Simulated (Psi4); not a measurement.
# PBE0/6-31G(d) (spherical functions) run of Si2H4F2 (SMILES F[SiH2][SiH2]F)

What is the vertical singlet–triplet gap of Si2H4F2 at PBE0/6-31G* (spherical functions)? 

The calculation is run with Psi4 1.11.

2 further runs of the same task are left out: 2 set aside as unsound or not needed.

### 1 The system as given

Si2H4F2 has 8 atoms, charge 0, and is taken as a singlet. As SMILES, `F[SiH2][SiH2]F`. The coordinates come from a PBE0-D4/def2-TZVP relaxation. This is one conformer, not always the lowest.

Bond lengths: F1–Si2 1.605 Å, Si2–Si3 2.350 Å, Si3–F4 1.605 Å, Si2–H5 1.485 Å, Si2–H6 1.487 Å, Si3–H7 1.487 Å, Si3–H8 1.485 Å. Some angles: F1–Si2–Si3 110.4°, Si2–Si3–F4 110.4°, F1–Si2–H5 108.0°, F1–Si2–H6 108.1°, Si3–Si2–H5 111.7°, Si3–Si2–H6 109.2°, Si2–Si3–H7 109.2°, Si2–Si3–H8 111.7°, F4–Si3–H7 108.1°, F4–Si3–H8 108.0°.

### 2 A single-point energy at PBE0/6-31G(d) (spherical functions)

job.dat reads:

```
memory 2200 mb

molecule {
  F     -1.934800     1.205800    -0.274500
  Si    -0.357800     1.128100     0.012400
  Si     0.358600    -1.109600     0.044100
  F      0.281000    -1.742000    -1.428800
  H      0.340100     1.914200    -1.037000
  H     -0.099800     1.743700     1.341600
  H      1.774800    -1.164000     0.495400
  H     -0.477100    -1.941900     0.946800
  units angstrom
  symmetry c1
}

set globals {
  reference rks
  puream true
  e_convergence 1e-09
  d_convergence 1e-08
  scf_type pk
  dft_radial_points 99
  dft_spherical_points 590
}

E, wfn = energy("pbe0/6-31G*", return_wfn=True)
oeprop(wfn, "MULLIKEN_CHARGES", "LOWDIN_CHARGES", "DIPOLE")
```

The run is started by

```sh
$ psi4 -n 1 job.dat job.out
```

job.out:

```text
[...]
  Running in c1 symmetry.
[...]
  Nuclear repulsion =  221.605031983874795
[...]
  Multiplicity = 1
[...]
  Nalpha       = 25
  Nbeta        = 25
[...]
    Number of basis functions: 72
[...]
   @RKS iter   1:  -780.61567127011836   -5.66904e-01   6.31439e-03 ADIIS/DIIS
[...]
   @RKS iter  10:  -780.68893362106621   -6.82121e-13   7.73145e-09 DIIS
[...]
    Orbital Energies [Eh]
    ---------------------
    Doubly Occupied:
       1A    -66.283023     2A    -66.283000     3A    -24.768316
       4A    -24.768299     5A     -5.366231     6A     -5.366185
       7A     -3.701609     8A     -3.701547     9A     -3.698445
      10A     -3.698369    11A     -3.698340    12A     -3.697932
      13A     -1.210783    14A     -1.210202    15A     -0.599184
      16A     -0.554164    17A     -0.471639    18A     -0.464561
      19A     -0.460760    20A     -0.454816    21A     -0.453501
      22A     -0.429385    23A     -0.361138    24A     -0.356881
      25A     -0.303813
[...]
  @RKS Final Energy:  -780.68893362106621
   => Energetics <=
    Nuclear Repulsion Energy =            221.6050319838747953
    One-Electron Energy =               -1525.5454628689678884
    Two-Electron Energy =                 571.6177589692279071
    DFT Exchange-Correlation Energy =     -48.3662617052010475
    Empirical Dispersion Energy =           0.0000000000000000
    VV10 Nonlocal Energy =                  0.0000000000000000
    Total Energy =                       -780.6889336210662123
[...]
 Multipole Moments:
 ------------------------------------------------------------------------------------
     Multipole            Electronic (a.u.)      Nuclear  (a.u.)        Total (a.u.)
 ------------------------------------------------------------------------------------
 L = 1.  Multiply by 2.5417464519 to convert [e a0] to [Debye]
 Dipole X            :         -3.0983552            3.5828033            0.4844480
 Dipole Y            :         -1.0385841            1.2010570            0.1624730
 Dipole Z            :         -3.2949111            3.8103377            0.5154266
 Magnitude           :                                                    0.7257768
[...]
  Mulliken Charges: (a.u.)
   Center  Symbol    Alpha    Beta     Spin     Total
       1     F     4.70292  4.70292  0.00000 -0.40584
       2    SI     6.71360  6.71360  0.00000  0.57280
       3    SI     6.71361  6.71361  0.00000  0.57278
       4     F     4.70292  4.70292  0.00000 -0.40585
       5     H     0.53821  0.53821  0.00000 -0.07641
       6     H     0.54527  0.54527  0.00000 -0.09054
       7     H     0.54527  0.54527  0.00000 -0.09054
       8     H     0.53820  0.53820  0.00000 -0.07639
   Total alpha = 25.00000, Total beta = 25.00000, Total charge = -0.00000
[...]
```

Wall time 19 s (1 thread of Intel Xeon Platinum 8259CL at 2.50GHz (Skylake/Cascade Lake), shared host); peak memory 0.99 GiB.

### 3 The triplet: energy and forces at UPBE0/6-31G(d) (spherical functions)

f2h4si2.py reads:

```python
import psi4

psi4.set_memory('2200 MB')
psi4.set_num_threads(1)
psi4.core.set_output_file('run.log', False)

m = psi4.geometry("""
0 3
F     -1.934800     1.205800    -0.274500
Si    -0.357800     1.128100     0.012400
Si     0.358600    -1.109600     0.044100
F      0.281000    -1.742000    -1.428800
H      0.340100     1.914200    -1.037000
H     -0.099800     1.743700     1.341600
H      1.774800    -1.164000     0.495400
H     -0.477100    -1.941900     0.946800
symmetry c1
""")

psi4.set_options({
    'basis': '6-31G*',
    'reference': 'uks',
    'puream': True,
    'e_convergence': 1e-09,
    'd_convergence': 1e-08,
    'scf_type': 'pk',
    'dft_radial_points': 99,
    'dft_spherical_points': 590,
    'maxiter': 100,
})

energy_value = psi4.gradient("pbe0", molecule=m)
print('gradient / Eh bohr^-1')
print(energy_value.np.round(6))
```

The run is started by

```sh
$ python f2h4si2.py
```

run.log:

```text
[...]
  Running in c1 symmetry.
[...]
  Nuclear repulsion =  221.605031983874795
[...]
  Multiplicity = 3
[...]
  Nalpha       = 26
  Nbeta        = 24
[...]
    Number of basis functions: 72
[...]
   @UKS iter   1:  -780.41063411878451   -3.61867e-01   6.15269e-03 DIIS/ADIIS
[...]
   @UKS iter  14:  -780.48340558176540    0.00000e+00   2.52432e-09 DIIS
[...]
   @S^2 Observed:                2.002258456E+00
[...]
    Orbital Energies [Eh]
    ---------------------
    Alpha Occupied:
       1A    -66.320048     2A    -66.320023     3A    -24.788132
       4A    -24.788112     5A     -5.399595     6A     -5.399538
       7A     -3.737583     8A     -3.736981     9A     -3.732943
      10A     -3.732930    11A     -3.729961    12A     -3.729949
      13A     -1.229829    14A     -1.229175    15A     -0.640012
      16A     -0.575382    17A     -0.497275    18A     -0.487103
      19A     -0.486793    20A     -0.473034    21A     -0.470160
      22A     -0.450301    23A     -0.382720    24A     -0.378549
      25A     -0.357873    26A     -0.111294
    Alpha Virtual:
[...]
  @UKS Final Energy:  -780.48340558176540
   => Energetics <=
    Nuclear Repulsion Energy =            221.6050319838747953
    One-Electron Energy =               -1524.2573029710263199
    Two-Electron Energy =                 570.4641130348171600
    DFT Exchange-Correlation Energy =     -48.2952476294310742
    Empirical Dispersion Energy =           0.0000000000000000
    VV10 Nonlocal Energy =                  0.0000000000000000
    Total Energy =                       -780.4834055817653962
[...]
 Multipole Moments:
 ------------------------------------------------------------------------------------
     Multipole            Electronic (a.u.)      Nuclear  (a.u.)        Total (a.u.)
 ------------------------------------------------------------------------------------
 L = 1.  Multiply by 2.5417464519 to convert [e a0] to [Debye]
 Dipole X            :         -3.0225388            3.5828033            0.5602644
 Dipole Y            :         -1.0130818            1.2010570            0.1879752
 Dipole Z            :         -3.2143189            3.8103377            0.5960188
 Magnitude           :                                                    0.8393267
[...]
  -Total Gradient:
     Atom            X                  Y                   Z
    ------   -----------------  -----------------  -----------------
       1        0.014390560002     0.000008639692    -0.004681233894
       2       -0.007900819618    -0.016200119110     0.000547880264
       3       -0.003478609418     0.012384291067    -0.012593224237
       4       -0.005996062140     0.002798310195     0.013591331007
       5       -0.009783715464     0.010564738828     0.003171203179
       6        0.012964867924     0.001171550990    -0.006700759570
       7       -0.007415673617     0.000686763913     0.012605044501
       8        0.007246091975    -0.011405209346    -0.005911831068
[...]
```

The script printed:

```text
gradient / Eh bohr^-1
[[ 1.4391e-02  9.0000e-06 -4.6810e-03]
 [-7.9010e-03 -1.6200e-02  5.4800e-04]
 [-3.4790e-03  1.2384e-02 -1.2593e-02]
 [-5.9960e-03  2.7980e-03  1.3591e-02]
 [-9.7840e-03  1.0565e-02  3.1710e-03]
 [ 1.2965e-02  1.1720e-03 -6.7010e-03]
 [-7.4160e-03  6.8700e-04  1.2605e-02]
 [ 7.2460e-03 -1.1405e-02 -5.9120e-03]]
```

It took 41 s on 1 thread of Intel Xeon Platinum 8259CL at 2.50GHz (Skylake/Cascade Lake), shared host; peak memory 0.99 GiB.

### 4 Summary of results

Level: PBE0/6-31G* (spherical functions).

| quantity | value |
| --- | --- |
| singlet: total energy | -780.68893 Eh |
| singlet: dipole moment | 1.84 D |
| singlet: HOMO energy | -8.27 eV |
| singlet: LUMO energy | -0.57 eV |
| singlet: HOMO–LUMO gap | 7.70 eV |
| triplet: total energy | -780.48341 Eh |
| triplet: dipole moment | 2.13 D |
| triplet: HOMO energy (highest over α and β) | -3.03 eV |
| triplet: ⟨S²⟩ | 2.002 |
| triplet: largest force on an atom | 0.927 eV/Å |
| vertical energy of the triplet above the singlet | 5.593 eV |

In words: At this shape the triplet lies 5.59 eV (129 kcal/mol) above the singlet. Mulliken charges (singlet) run from -0.41 on F4 to +0.57 on Si2; they depend strongly on the basis.
